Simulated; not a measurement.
# Vanadium, diamond under r²SCAN: from relaxation to bulk modulus, part 2 of 3

The plan for vanadium in the diamond structure: relax it, solve it on a dense k-mesh, then scale the cell to 7 volumes from 88 to 112 % of the relaxed one and try a fit of the equation of state. The start is ferromagnetic. The k-meshes are 10×10×10 for the relaxation; 16×16×16 for the dense run; 11×11×11 for the volumes.

DFT, r2SCAN, plane waves (500 eV) with PAW, scalar-relativistic. The steps go on from the part before.

## Step 3: Single point on a dense mesh

This is V in the diamond structure; at room conditions it is bcc.

Contents of input.yaml:

```yaml
crystal:
  lattice:
    - [0.0, 2.7093717002, 2.7093717002]
    - [2.7093717002, 0.0, 2.7093717002]
    - [2.7093717002, 2.7093717002, 0.0]
  atoms:
    - { symbol: V, position: [0.125, 0.125, 0.125], spin: 1.675 }
    - { symbol: V, position: [0.875, 0.875, 0.875], spin: 1.675 }
hamiltonian:
  xc: r2scan
  pseudopotentials:
    kind: paw
    paw:
      V: "pseudopotentials/V.paw"
basis:
  ecutwfc: 500
  fft_grid_basis: typed
kpoints:
  mp_grid: { grid: [16, 16, 16], shift: [0, 0, 0] }
magnetization:
  spin_polarized: true
scf:
  occupations: { method: fermi_dirac, width: 0.05 }
output:
  write_density: true
  write_potential: true
  elf: true
  volumetric_format: npy
```

Command:

```
$ dft run input.yaml --threads 2 --pin off --max-ram 6144MiB --backend cpu --events-out ev --progress --plain --runs-dir out
```

Output:

```text
Warning: RAYON_NUM_THREADS=2 ignored (pool sized by the plan → 2); use --threads N
[... 9 set-up lines as earlier in the session ...]
Crystal: 2 atoms, lattice volume = 39.777 Å³
Basis set: ecut = 500 eV, 965 PW (Γ), exchange–correlation on 120×120×120 points (64 copies of the dense FFT grid, shifted against one another)
Bands: 19, of which v1, the nominal top of the filled ones, is band 13 counted from 1 (12 counted from 0)
[... 1 set-up line as earlier in the session ...]
Space group: Fd-3m (ITA 227), of the structure as read, at distance tolerance 3.4e-5 Å
Magnetic group: BNS 227.128 (UNI 1630), of the structure as read, at distance tolerance 3.4e-5 Å
k-points: 145 of 4096
[... 5 set-up lines as earlier in the session ...]
Starting moments: Σ|m| = 3.35 μB on 2 of 2 sites
[... 2 set-up lines as earlier in the session ...]
iter 1 solved again at ethr=4.73e-4 eV; its pass at ethr=3.10e-3 eV (dr2=1.23e-1 eV) is discarded
SCF iter   1: F=—  HF=-5828.270733 eV  |F-HF|=—  |Δ(HF+E_count)|=         —  Δρ=3.41e-2 (↑3.41e-2 ↓1.68e-2)  dr2=4.78e-1  dr2_τ=9.39e-3  dr2_m=1.08e-1  M=3.654 μB ∫|m|=3.657 μB  β_m=1.00  ethr=4.73e-4  ⟨swp⟩=2.9  Hψ=32503  notcnv=0
Mixer restart at iter 1: flushing history
eigensolver tolerance schedule calibrated: the retry pair's looser diagonalisation under-reported the residual by θ = 0.74 (0.91/decade); ethr = c·dr2/N_el runs at the constant in force after the calibration composes with the one it found (an armed cap, an earlier calibration), c = 1.2e-3
preconditioner: auto → Kerker (q_TF=auto, 2.542 Å⁻¹)  [metal: Δε(μ)=0.006 eV  Ē_g=3.708 eV  σ=0.050 eV  W_gap=0.03  n_scr=14 (ndim 8)  ℏωp=18.6 eV  f_vac=0.000  D(μ)=2.67/eV (n_scr^D=26)]
spin=Collinear: Kerker preconditioning applied to the charge; magnetization (m = ρ↑ − ρ↓) channel mixes plain (no charge-response kernel on spin).
SCF iter   2: F=—  HF=-5828.205792 eV  |F-HF|=—  |Δ(HF+E_count)|=   6.49e-2  Δρ=1.75e-2 (↑1.75e-2 ↓7.31e-3)  dr2=1.41e-1  dr2_τ=3.91e-3  dr2_m=3.59e-2  M=3.796 μB ∫|m|=3.843 μB  β_m=1.00  ethr=2.22e-5  ⟨swp⟩=3.9  Hψ=18035  notcnv=0  defer=29  κ⁻¹=1.0e0(r=1)
SCF iter   3: F=—  HF=-5827.818253 eV  |F-HF|=—  |Δ(HF+E_count)|=         —  Δρ=9.91e-3 (↑9.91e-3 ↓8.27e-3)  dr2=3.97e-2  dr2_τ=1.63e-3  dr2_m=1.42e-2  M=3.794 μB ∫|m|=3.887 μB  β_m=1.00  ethr=6.56e-6  ⟨swp⟩=2.3  Hψ=12813  notcnv=0  defer=71
Mixer restart at iter 3: flushing history
SCF iter   4: F=—  HF=-5829.638146 eV  |F-HF|=—  |Δ(HF+E_count)|=    1.82e0  Δρ=1.77e-2 (↑1.77e-2 ↓8.16e-3)  dr2=2.94e-1  dr2_τ=2.09e-3  dr2_m=1.38e-2  M=4.062 μB ∫|m|=4.127 μB  β_m=1.00  ethr=2.33e-6  ⟨swp⟩=3.2  Hψ=12769  notcnv=0  defer=71
SCF iter   5: F=—  HF=-5829.718682 eV  |F-HF|=—  |Δ(HF+E_count)|=   8.05e-2  Δρ=9.45e-3 (↑9.45e-3 ↓6.91e-3)  dr2=1.44e-1  dr2_τ=5.45e-4  dr2_m=1.73e-3  M=4.184 μB ∫|m|=4.245 μB  β_m=1.00  ethr=2.33e-6  ⟨swp⟩=3.1  Hψ=13080  notcnv=0  defer=74  κ⁻¹=1.0e0(r=1)
SCF iter   6: F=—  HF=-5829.776444 eV  |F-HF|=—  |Δ(HF+E_count)|=   5.78e-2  Δρ=3.48e-3 (↑3.48e-3 ↓2.93e-3)  dr2=1.96e-2  dr2_τ=2.11e-4  dr2_m=1.58e-4  M=4.398 μB ∫|m|=4.464 μB  β_m=1.00  ethr=2.33e-6  ⟨swp⟩=4.2  Hψ=14733  notcnv=0  defer=78  κ⁻¹=4.1e-2(r=2)
SCF iter   7: F=—  HF=-5829.771395 eV  |F-HF|=—  |Δ(HF+E_count)|=   5.05e-3  Δρ=2.41e-3 (↑2.14e-3 ↓2.41e-3)  dr2=6.76e-3  dr2_τ=1.25e-4  dr2_m=3.33e-5  M=4.460 μB ∫|m|=4.530 μB  β_m=1.00  ethr=9.10e-7  ⟨swp⟩=2.5  Hψ=12511  notcnv=0  defer=98  κ⁻¹=8.5e-3(r=3)
SCF iter   8: F=—  HF=-5829.769407 eV  |F-HF|=—  |Δ(HF+E_count)|=   1.99e-3  Δρ=1.47e-3 (↑1.47e-3 ↓8.58e-4)  dr2=4.94e-4  dr2_τ=2.29e-5  dr2_m=3.54e-4  M=4.468 μB ∫|m|=4.544 μB  β_m=1.00  ethr=3.14e-7  ⟨swp⟩=3.0  Hψ=12290  notcnv=0  defer=99  κ⁻¹=3.5e-4(r=4)
SCF iter   9: F=—  HF=-5829.771481 eV  |F-HF|=—  |Δ(HF+E_count)|=   2.07e-3  Δρ=1.21e-3 (↑1.21e-3 ↓7.58e-4)  dr2=3.21e-4  dr2_τ=1.68e-5  dr2_m=2.60e-4  M=4.428 μB ∫|m|=4.502 μB  β_m=1.00  ethr=2.30e-8  ⟨swp⟩=3.1  Hψ=10812  notcnv=0  defer=99  κ⁻¹=9.2e-5(r=5)
SCF iter  10: F=—  HF=-5829.771482 eV  |F-HF|=—  |Δ(HF+E_count)|=   1.39e-6  Δρ=4.02e-4 (↑4.02e-4 ↓2.73e-4)  dr2=4.96e-5  dr2_τ=2.57e-6  dr2_m=1.76e-5  M=4.304 μB ∫|m|=4.374 μB  β_m=1.00  ethr=1.49e-8  ⟨swp⟩=3.7  Hψ=14007  notcnv=0  defer=99  κ⁻¹=9.4e-6(r=6)
SCF iter  11: F=—  HF=-5829.772136 eV  |F-HF|=—  |Δ(HF+E_count)|=   6.54e-4  Δρ=3.22e-4 (↑3.22e-4 ↓1.72e-4)  dr2=2.79e-5  dr2_τ=1.32e-6  dr2_m=1.16e-5  M=4.308 μB ∫|m|=4.377 μB  β_m=1.00  ethr=2.31e-9  ⟨swp⟩=3.0  Hψ=13392  notcnv=0  defer=99  κ⁻¹=7.2e-6(r=7)
SCF iter  12: F=—  HF=-5829.772700 eV  |F-HF|=—  |Δ(HF+E_count)|=   5.64e-4  Δρ=1.25e-4 (↑1.25e-4 ↓7.76e-5)  dr2=1.67e-6  dr2_τ=1.36e-7  dr2_m=3.17e-6  M=4.329 μB ∫|m|=4.397 μB  β_m=1.00  ethr=1.30e-9  ⟨swp⟩=3.1  Hψ=13487  notcnv=0  defer=99  κ⁻¹=1.9e-6(r=8)
SCF iter  13: F=—  HF=-5829.772673 eV  |F-HF|=—  |Δ(HF+E_count)|=   2.70e-5  Δρ=3.56e-5 (↑3.56e-5 ↓2.96e-5)  dr2=7.15e-7  dr2_τ=2.08e-8  dr2_m=8.60e-8  M=4.336 μB ∫|m|=4.404 μB  β_m=1.00  ethr=7.78e-11  ⟨swp⟩=3.5  Hψ=13345  notcnv=0  defer=99  κ⁻¹=2.2e-6(r=8)
SCF iter  14: F=—  HF=-5829.772679 eV  |F-HF|=—  |Δ(HF+E_count)|=   5.88e-6  Δρ=1.66e-5 (↑1.61e-5 ↓1.66e-5)  dr2=2.23e-7  dr2_τ=7.02e-9  dr2_m=1.29e-8  M=4.332 μB ∫|m|=4.400 μB  β_m=1.00  ethr=3.33e-11  ⟨swp⟩=3.2  Hψ=13523  notcnv=0  defer=99  κ⁻¹=1.0e-6(r=8)
SCF iter  15: F=—  HF=-5829.772680 eV  |F-HF|=—  |Δ(HF+E_count)|=   3.32e-7  Δρ=1.02e-5 (↑6.57e-6 ↓1.02e-5)  dr2=3.64e-8  dr2_τ=2.44e-9  dr2_m=9.14e-9  M=4.330 μB ∫|m|=4.399 μB  β_m=1.00  ethr=1.04e-11  ⟨swp⟩=3.1  Hψ=13364  notcnv=0  defer=99  κ⁻¹=5.7e-7(r=8)
SCF iter  16: F=—  HF=-5829.772680 eV  |F-HF|=—  |Δ(HF+E_count)|=   5.32e-7  Δρ=3.85e-6 (↑3.57e-6 ↓3.85e-6)  dr2=1.71e-9  dr2_τ=3.61e-10  dr2_m=4.09e-9  M=4.330 μB ∫|m|=4.399 μB  β_m=1.00  ethr=1.69e-12  ⟨swp⟩=3.1  Hψ=13356  notcnv=0  defer=99  κ⁻¹=9.4e-6(r=8)
SCF iter  17: F=—  HF=-5829.772680 eV  |F-HF|=—  |Δ(HF+E_count)|=   4.13e-8  Δρ=1.08e-5 (↑8.61e-6 ↓1.08e-5)  dr2=2.76e-9  dr2_τ=1.60e-9  dr2_m=3.39e-8  M=4.331 μB ∫|m|=4.399 μB  β_m=1.00  ethr=1.00e-12  ⟨swp⟩=2.3  Hψ=21369  notcnv=0  κ⁻¹=2.9e-7(r=8)
SCF iter  18: F=-5829.772680 eV  HF=-5829.772680 eV  |F-HF|=9.04e-10  |Δ(HF+E_count)|=   1.43e-7  Δρ=1.17e-6 (↑6.12e-7 ↓1.17e-6)  dr2=3.93e-10  dr2_τ=1.51e-11  dr2_m=1.64e-10  M=4.331 μB ∫|m|=4.399 μB  ethr=1.00e-12  ⟨swp⟩=3.1  Hψ=14403  notcnv=0
SCF 1 converged in 18 iterations: F = -5829.772680 eV  dr2 = 3.93e-10
Initial density: read from a saved state, or passed on in memory by an earlier SCF of this step, an earlier step, the calling program or the single point that the run made first
Starting moments: Σ|m| = 3.35 μB on 2 of 2 sites; this step starts from the density that it was given
Initial wavefunctions: those read from a saved state, or passed on in memory by an earlier step or the calling program
iter 1 solved again at ethr=1.51e-12 eV; its pass at ethr=3.85e-6 eV (dr2=3.91e-10 eV) is discarded
SCF iter   1: F=—  HF=-5829.772680 eV  |F-HF|=—  |Δ(HF+E_count)|=         —  Δρ=1.17e-6 (↑6.11e-7 ↓1.17e-6)  dr2=3.92e-10  dr2_τ=1.51e-11  dr2_m=1.63e-10  M=4.331 μB ∫|m|=4.399 μB  ethr=1.51e-12  ⟨swp⟩=1.0  Hψ=29828  notcnv=0
preconditioner: auto → Kerker (q_TF=auto, 2.542 Å⁻¹)  [metal: Δε(μ)=0.011 eV  Ē_g=3.889 eV  σ=0.050 eV  W_gap=0.05  n_scr=14 (ndim 8)  ℏωp=18.6 eV  f_vac=0.000  D(μ)=2.58/eV (n_scr^D=26)]
spin=Collinear: Kerker preconditioning applied to the charge; magnetization (m = ρ↑ − ρ↓) channel mixes plain (no charge-response kernel on spin).
SCF iter   2: F=—  HF=-5829.749137 eV  |F-HF|=—  |Δ(HF+E_count)|=   2.35e-2  Δρ=1.84e-2 (↑1.84e-2 ↓4.09e-3)  dr2=1.17e-1  dr2_τ=2.49e-3  dr2_m=3.74e-2  M=5.424 μB ∫|m|=5.516 μB  ethr=3.85e-6  ⟨swp⟩=1.0  Hψ=30531  notcnv=0
SCF iter   3: F=—  HF=-5829.764367 eV  |F-HF|=—  |Δ(HF+E_count)|=   1.52e-2  Δρ=2.76e-3 (↑2.76e-3 ↓2.04e-3)  dr2=5.02e-4  dr2_τ=8.06e-5  dr2_m=2.00e-3  M=4.713 μB ∫|m|=4.796 μB  ethr=4.10e-6  ⟨swp⟩=1.0  Hψ=17889  notcnv=0
SCF iter   4: F=—  HF=-5829.772679 eV  |F-HF|=—  |Δ(HF+E_count)|=   8.31e-3  Δρ=2.88e-4 (↑2.88e-4 ↓8.13e-5)  dr2=3.77e-5  dr2_τ=6.71e-7  dr2_m=6.10e-6  M=4.320 μB ∫|m|=4.388 μB  ethr=3.85e-6  ⟨swp⟩=1.0  Hψ=13823  notcnv=0
an SCF towards Hund's moment on open shells that bore less, with the run's symmetry operations kept, reached no lower state that the run goes on to. This is no proof of a minimum
Symmetry: 24 space group operations
k-points: 145 of 4096 (time reversal used)
iter 1 solved again at ethr=9.96e-11 eV; its pass at ethr=3.85e-6 eV (dr2=2.59e-8 eV) is discarded
SCF iter   1: F=—  HF=-5829.772680 eV  |F-HF|=—  |Δ(HF+E_count)|=         —  Δρ=1.17e-6 (↑6.11e-7 ↓1.17e-6)  dr2=3.92e-10  dr2_τ=1.51e-11  dr2_m=1.64e-10  M=4.331 μB ∫|m|=4.399 μB  ethr=9.96e-11  ⟨swp⟩=1.0  Hψ=50425  notcnv=0
spin=Collinear: Kerker preconditioning applied to the charge; magnetization (m = ρ↑ − ρ↓) channel mixes plain (no charge-response kernel on spin).
SCF iter   2: F=—  HF=-5829.762367 eV  |F-HF|=—  |Δ(HF+E_count)|=   1.03e-2  Δρ=4.58e-2 (↑4.58e-2 ↓4.35e-3)  dr2=1.03e0  dr2_τ=1.38e-2  dr2_m=1.96e-1  M=3.879 μB ∫|m|=4.111 μB  ethr=3.85e-6  ⟨swp⟩=1.0  Hψ=33277  notcnv=0
SCF iter   3: F=—  HF=-5829.732605 eV  |F-HF|=—  |Δ(HF+E_count)|=   2.98e-2  Δρ=8.51e-3 (↑7.55e-3 ↓8.51e-3)  dr2=9.62e-2  dr2_τ=1.26e-3  dr2_m=2.61e-3  M=3.984 μB ∫|m|=4.152 μB  ethr=9.01e-6  ⟨swp⟩=1.0  Hψ=20340  notcnv=0
SCF iter   4: F=—  HF=-5829.750628 eV  |F-HF|=—  |Δ(HF+E_count)|=   1.80e-2  Δρ=2.04e-3 (↑1.13e-3 ↓2.04e-3)  dr2=8.74e-4  dr2_τ=3.86e-5  dr2_m=8.20e-4  M=4.020 μB ∫|m|=4.096 μB  ethr=3.85e-6  ⟨swp⟩=1.0  Hψ=18411  notcnv=0
this state was not tested for a lower state beside it, because the mixer in use, unlike msr1, does not test its closes by its own steps (another_mixer; see scf.mixing.algorithm and scf.lower_state_search)
SCF converged after 18 iterations
Magnetization: 4.3309 μB (15.1655 up, 10.8345 down)
Absolute magnetization: 4.3993 μB (∫|ρ↑−ρ↓|, with the PAW one-centre terms)
Spin contamination: 0.0336 ħ² per cell (⟨S²⟩ above its minimum at these occupations)
Per-site moments (μB) at R_I (Å): [(1.6810270918296268, 0.9678836972754823), (1.6810270918296268, 0.9678836972754823)]
Free energy (F): -5829.772680 eV
Harris-Foulkes:  -5829.772680 eV  (|F-HF|=9.04e-10)
Internal energy: -5829.751513 eV  (E = F + TS)
E sigma→0 (E₀):  -5829.762096 eV
Entropy (-TS):   -0.021168 eV (-10.584 meV/atom)
Fermi energy:    10.540183 eV
--- Per-component energies (eV) ---
  E_band       = -483.457459
  E_kinetic    = 671.558473
  E_local      = -2690.470662  (includes V_loc(G=0)·N_el)
  E_nonlocal   = -78.999690
  E_hartree    = 1187.640516
  E_xc         = -249.210010
  E_vxc        = -364.554324  (∫ρ·V_xc dr)
  E_paw        = -2250.545427  (= ΣΔE_a)
  E_vpaw       = -421.947579  (= ΣTr[D̂ρ^β])
  E_aug_tail   = 0.000380  (compensation charges beyond the density's cutoff)
  E_vtau       = 25.674026  (kinetic-family band-sum trace: ∫τ·v_τ [+ j·A + Jᵃ·Aᵃ] dr)
  E_ewald      = -2419.193530
  E_core_change = -0.531562  (= ΣΔE_core)
  E_smearing   = -0.021168  (= −TS)
  E_closure    = 0.000000  (closes the sum)
  Σ components = -5829.772680   (vs F -5829.772680, Δ=0.00e0)
--- Band table (eV; the first three rows and the last of 290) ---
  k-point 0 ↑: bands = ["-57.3469", "-56.8063", "-30.2805", "-30.2805", "-30.2805", "-29.4812", "-29.4812", "-29.4812", "4.2458", "8.1392", "8.1392", "8.1392", "8.3693", "8.3693", "10.6015", "10.6015", "10.6015", "12.9692", "12.9692"]
  k-point 1 ↑: bands = ["-57.3431", "-56.8103", "-30.2842", "-30.2842", "-30.2799", "-29.4823", "-29.4774", "-29.4774", "4.3170", "8.0643", "8.0643", "8.1436", "8.4676", "8.4676", "10.5402", "10.5990", "10.5990", "12.9600", "12.9600"]
  k-point 2 ↑: bands = ["-57.3319", "-56.8220", "-30.2947", "-30.2947", "-30.2783", "-29.4854", "-29.4667", "-29.4667", "4.5274", "7.9648", "7.9648", "8.1598", "8.6267", "8.6267", "10.3637", "10.6024", "10.6024", "12.9308", "12.9308"]
  k-point 144 ↓: bands = ["-54.8429", "-54.8429", "-28.1442", "-28.1442", "-27.6248", "-27.6248", "-27.1037", "-27.1037", "8.6621", "8.6621", "11.2926", "11.2926", "11.6324", "11.6324", "11.9888", "11.9888", "14.9024", "14.9024", "15.2665"]
```

Wall time 2.6 min (2 threads of Intel Xeon Platinum 8175M at 2.50GHz (Skylake/Cascade Lake), shared host); peak memory 1.1 GiB.

The maps below are laid out on this run's own conventional cell (a, b, c = 5.419, 5.419, 5.419 Å).

Density in a lattice plane of the grid's cell (edges 5.42 and 5.42 Å, at 0.125 of the third edge), which holds V. It is the smooth density of the valence electrons, not physical close to the nuclei.

Values in e/Å³, 12 rows by 12 columns:
```
 0.20  0.25  0.25  0.20  0.17  0.15  0.13  0.12  0.12  0.13  0.15  0.17
 0.13  0.12  0.12  0.13  0.15  0.17  0.20  0.25  0.25  0.20  0.17  0.15
 0.09  0.08  0.08  0.09  0.13  0.20  0.45  1.77  1.78  0.45  0.20  0.13
 0.08  0.07  0.07  0.08  0.12  0.25  1.77 10.20 10.21  1.78  0.25  0.12
 0.08  0.07  0.07  0.08  0.12  0.25  1.78 10.21 10.20  1.77  0.25  0.12
 0.09  0.08  0.08  0.09  0.13  0.20  0.45  1.78  1.77  0.45  0.20  0.13
 0.13  0.12  0.12  0.13  0.15  0.17  0.20  0.25  0.25  0.20  0.17  0.15
 0.20  0.25  0.25  0.20  0.17  0.15  0.13  0.12  0.12  0.13  0.15  0.17
 0.45  1.77  1.78  0.45  0.20  0.13  0.09  0.08  0.08  0.09  0.13  0.20
 1.77 10.20 10.21  1.78  0.25  0.12  0.08  0.07  0.07  0.08  0.12  0.25
 1.78 10.21 10.20  1.77  0.25  0.12  0.08  0.07  0.07  0.08  0.12  0.25
 0.45  1.78  1.77  0.45  0.20  0.13  0.09  0.08  0.08  0.09  0.13  0.20
```
Columns run along the first of these edges and rows up along the second, over one cell in 12 and 12 even steps from the bottom left corner. Atoms in the plane (fractional): V at (0.12, 0.12), V at (0.62, 0.62).

Spin density (up less down) in a lattice plane of the grid's cell (edges 5.42 and 5.42 Å, at 0.125 of the third edge), which holds V.

Values in e/Å³, 12 rows by 12 columns:
```
 0.07  0.06  0.06  0.07  0.05  0.03  0.02  0.02  0.02  0.02  0.03  0.05
 0.02  0.02  0.02  0.02  0.03  0.05  0.07  0.06  0.06  0.07  0.05  0.03
 0.00  0.00  0.00  0.00  0.02  0.07  0.16  0.21  0.21  0.16  0.07  0.02
 0.00 -0.01 -0.01  0.00  0.02  0.06  0.21  1.28  1.28  0.21  0.06  0.02
 0.00 -0.01 -0.01  0.00  0.02  0.06  0.21  1.28  1.28  0.21  0.06  0.02
 0.00  0.00  0.00  0.00  0.02  0.07  0.16  0.21  0.21  0.16  0.07  0.02
 0.02  0.02  0.02  0.02  0.03  0.05  0.07  0.06  0.06  0.07  0.05  0.03
 0.07  0.06  0.06  0.07  0.05  0.03  0.02  0.02  0.02  0.02  0.03  0.05
 0.16  0.21  0.21  0.16  0.07  0.02  0.00  0.00  0.00  0.00  0.02  0.07
 0.21  1.28  1.28  0.21  0.06  0.02  0.00 -0.01 -0.01  0.00  0.02  0.06
 0.21  1.28  1.28  0.21  0.06  0.02  0.00 -0.01 -0.01  0.00  0.02  0.06
 0.16  0.21  0.21  0.16  0.07  0.02  0.00  0.00  0.00  0.00  0.02  0.07
```
Columns run along the first of these edges and rows up along the second, over one cell in 12 and 12 even steps from the bottom left corner. Atoms in the plane (fractional): V at (0.12, 0.12), V at (0.62, 0.62).

## Step 4: Equation of state: 88 %

Contents of input.yaml:

```yaml
crystal:
  lattice:
    - [0.0, 2.5963474729, 2.5963474729]
    - [2.5963474729, 0.0, 2.5963474729]
    - [2.5963474729, 2.5963474729, 0.0]
  atoms:
    - { symbol: V, position: [0.125, 0.125, 0.125], spin: 1.681 }
    - { symbol: V, position: [0.875, 0.875, 0.875], spin: 1.681 }
hamiltonian:
  xc: r2scan
  pseudopotentials:
    kind: paw
    paw:
      V: "pseudopotentials/V.paw"
basis:
  ecutwfc: 500
  fft_grid_basis: typed
kpoints:
  mp_grid: { grid: [11, 11, 11], shift: [0, 0, 0] }
magnetization:
  spin_polarized: true
scf:
  occupations: { method: fermi_dirac, width: 0.05 }
  lower_state_search: "off"
output:
  stress: true
```

Command:

```
$ dft run input.yaml --threads 2 --pin off --max-ram 6144MiB --backend cpu --events-out ev --progress --plain --runs-dir out
```

Output (excerpt; [...] marks lines left out):

```text
Warning: RAYON_NUM_THREADS=2 ignored (pool sized by the plan → 2); use --threads N
[...]
[... 3 set-up lines as earlier in the session ...]
[...]
Crystal: 2 atoms, lattice volume = 35.004 Å³
Basis set: ecut = 500 eV, 893 PW (Γ), exchange–correlation on 108×108×108 points (64 copies of the dense FFT grid, shifted against one another)
[...]
Spin contamination: 0.0263 ħ² per cell (⟨S²⟩ above its minimum at these occupations)
Per-site moments (μB) at R_I (Å): [(1.533398024717786, 0.9275074332904584), (1.5333980247177854, 0.9275074332904584)]
Free energy (F): -5829.633150 eV
[...]
E sigma→0 (E₀):  -5829.626899 eV
Entropy (-TS):   -0.012503 eV (-6.251 meV/atom)
Fermi energy:    12.392007 eV
[...]
--- Stress (GPa, compression-positive) ---
       10.411967      -0.000000       0.000000
       -0.000000      10.411967      -0.000000
        0.000000       0.000000      10.411967
  P = ⅓ Tr σ = 10.4120 GPa (104.120 kbar)
```

It took 13 s on 2 threads of Intel Xeon Platinum 8175M at 2.50GHz (Skylake/Cascade Lake), shared host; peak memory 0.5 GiB.

## Step 5: Equation of state: 92 %

input.yaml, as its differences from that of step 4:

```diff
@@ -2,5 +2,5 @@
   lattice:
-    - [0.0, 2.5963474729, 2.5963474729]
-    - [2.5963474729, 0.0, 2.5963474729]
-    - [2.5963474729, 2.5963474729, 0.0]
+    - [0.0, 2.6351046417, 2.6351046417]
+    - [2.6351046417, 0.0, 2.6351046417]
+    - [2.6351046417, 2.6351046417, 0.0]
   atoms:
```

Command:

```
$ dft run input.yaml --threads 2 --pin off --max-ram 6144MiB --backend cpu --events-out ev --progress --plain --runs-dir out
```

Output (excerpt; [...] marks lines left out):

```text
Warning: RAYON_NUM_THREADS=2 ignored (pool sized by the plan → 2); use --threads N
[...]
[... 3 set-up lines as earlier in the session ...]
[...]
Crystal: 2 atoms, lattice volume = 36.595 Å³
Basis set: ecut = 500 eV, 941 PW (Γ), exchange–correlation on 120×120×120 points (64 copies of the dense FFT grid, shifted against one another)
[...]
Spin contamination: 0.0286 ħ² per cell (⟨S²⟩ above its minimum at these occupations)
Per-site moments (μB) at R_I (Å): [(1.5564333356883309, 0.9413528690537776), (1.5564333356883309, 0.9413528690537776)]
Free energy (F): -5829.714357 eV
[...]
E sigma→0 (E₀):  -5829.706379 eV
Entropy (-TS):   -0.015956 eV (-7.978 meV/atom)
Fermi energy:    11.709990 eV
[...]
--- Stress (GPa, compression-positive) ---
        6.109560      -0.000000       0.000000
        0.000000       6.109560      -0.000000
       -0.000000       0.000000       6.109560
  P = ⅓ Tr σ = 6.1096 GPa (61.096 kbar)
```

Run time: 14 s. Hardware: 2 threads of Intel Xeon Platinum 8175M at 2.50GHz (Skylake/Cascade Lake), shared host; peak memory 0.53 GiB.

## Step 6: Equation of state: 96 %

input.yaml, as its differences from that of step 5:

```diff
@@ -2,5 +2,5 @@
   lattice:
-    - [0.0, 2.6351046417, 2.6351046417]
-    - [2.6351046417, 0.0, 2.6351046417]
-    - [2.6351046417, 2.6351046417, 0.0]
+    - [0.0, 2.6727540803, 2.6727540803]
+    - [2.6727540803, 0.0, 2.6727540803]
+    - [2.6727540803, 2.6727540803, 0.0]
   atoms:
@@ -26 +26,5 @@
   stress: true
+  write_density: true
+  write_potential: true
+  elf: true
+  volumetric_format: npy
```

Command:

```
$ dft run input.yaml --threads 2 --pin off --max-ram 6144MiB --backend cpu --events-out ev --progress --plain --runs-dir out
```

Output (excerpt; [...] marks lines left out):

```text
Warning: RAYON_NUM_THREADS=2 ignored (pool sized by the plan → 2); use --threads N
[...]
[... 3 set-up lines as earlier in the session ...]
[...]
Crystal: 2 atoms, lattice volume = 38.186 Å³
Basis set: ecut = 500 eV, 941 PW (Γ), exchange–correlation on 120×120×120 points (64 copies of the dense FFT grid, shifted against one another)
[...]
Fermi energy:    11.093019 eV
[...]
--- Stress (GPa, compression-positive) ---
        2.711511       0.000000       0.000000
        0.000000       2.711511       0.000000
       -0.000000       0.000000       2.711511
  P = ⅓ Tr σ = 2.7115 GPa (27.115 kbar)
--- Band table (eV; the first three rows and the last of 112) ---
  k-point 0 ↑: bands = ["-56.7429", "-56.1247", "-29.6905", "-29.6905", "-29.6905", "-28.8057", "-28.8057", "-28.8057", "4.7439", "8.7029", "8.7029", "8.7029", "8.9061", "8.9061", "11.2478", "11.2478", "11.2478", "13.7655", "13.7655"]
[...]
```

Run time: 16 s. Hardware: 2 threads of Intel Xeon Platinum 8175M at 2.50GHz (Skylake/Cascade Lake), shared host; peak memory 0.54 GiB.

(Part 2 of 3 ends here.)
